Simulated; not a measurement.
# TiAsS3: the cost of one run

Method: DFT PBE, scalar-relativistic, plane waves, PAW.

## Step 1: The structure to begin with

The structure is cubic, space group Pm-3m (No. 221). Conventional cell: a = 4.683 Å, b = 4.683 Å, c = 4.683 Å, α = 90.00°, β = 90.00°, γ = 90.00°. Ti (site symmetry m-3m) has 6 S at 2.34 Å as nearest neighbours. As (site symmetry m-3m) is surrounded by 12 S at 3.31 Å. S (site symmetry 4/mmm) is surrounded by 2 Ti at 2.34 Å.

Coordinates:

```cif
data_structure
_symmetry_space_group_name_H-M 'P 1'
_symmetry_Int_Tables_number 1
_cell_length_a 4.6832
_cell_length_b 4.6832
_cell_length_c 4.6832
_cell_angle_alpha 90.000
_cell_angle_beta 90.000
_cell_angle_gamma 90.000
_cell_volume 102.71
loop_
_atom_site_label
_atom_site_type_symbol
_atom_site_fract_x
_atom_site_fract_y
_atom_site_fract_z
_atom_site_occupancy
Ti1 Ti 0.50000 0.50000 0.50000 1
As1 As 0.00000 0.00000 0.00000 1
S1 S 0.50000 0.00000 0.50000 1
S2 S 0.00000 0.50000 0.50000 1
S3 S 0.50000 0.50000 0.00000 1
```

The cell was relaxed beforehand at this level, from a database cell with other species swapped in; it is a trial structure. At a tolerance of 0.05 Å it has space group Pm-3m (No. 221); it has 20.54 Å³/atom, an uncorrected energy of -0.08 eV/atom over the elements.

## Step 2: Electronic structure at the relaxed geometry

input.yaml reads:

```yaml
crystal:
  lattice:
    - [4.6831819475, 0.0, 0.0]
    - [0.0, 4.6831819475, 0.0]
    - [0.0, 0.0, 4.6831819475]
  atoms:
    - { symbol: Ti, position: [0.5, 0.5, 0.5] }
    - { symbol: As, position: [0.0, 0.0, 0.0] }
    - { symbol: S, position: [0.5, 0.0, 0.5] }
    - { symbol: S, position: [0.0, 0.5, 0.5] }
    - { symbol: S, position: [0.5, 0.5, 0.0] }
basis:
  ecutwfc: 420
kpoints:
  mp_grid: { grid: [8, 8, 8] }
  band_path:
    path:
      - [[0.0, 0.0, 0.0], [0.0, 0.5, 0.0], [0.5, 0.5, 0.0], [0.0, 0.0, 0.0], [0.5, 0.5, 0.5], [0.0, 0.5, 0.0]]
      - [[0.5, 0.5, 0.5], [0.5, 0.5, 0.0]]
    npoints: 14
hamiltonian:
  xc: pbe
scf:
  occupations: { method: gaussian, width: 0.1 }
  n_extra_bands: 12
output:
  forces: true
  stress: true
  eigenvalues: true
  populations: true
  dos: { projected: true, de: 0.02, nscf_kmesh: { grid: [10, 10, 10] } }
  bader: true
  write_density: true
  write_potential: true
  elf: true
  volumetric_format: npy
checkpoint:
  read: start.run
  write: ck
  compress: false
  write_wavefunctions: false
  write_every: 100000
```

On the command line:

```sh
$ dft run input.yaml --threads 1 --pin off --max-ram 2560MiB --backend cpu --events-out ev --progress --plain --runs-dir out
```

What time and memory should one allow on 1 thread of Arm Neoverse V1, shared host?

About 52 s, with a peak of 0.45 GiB.
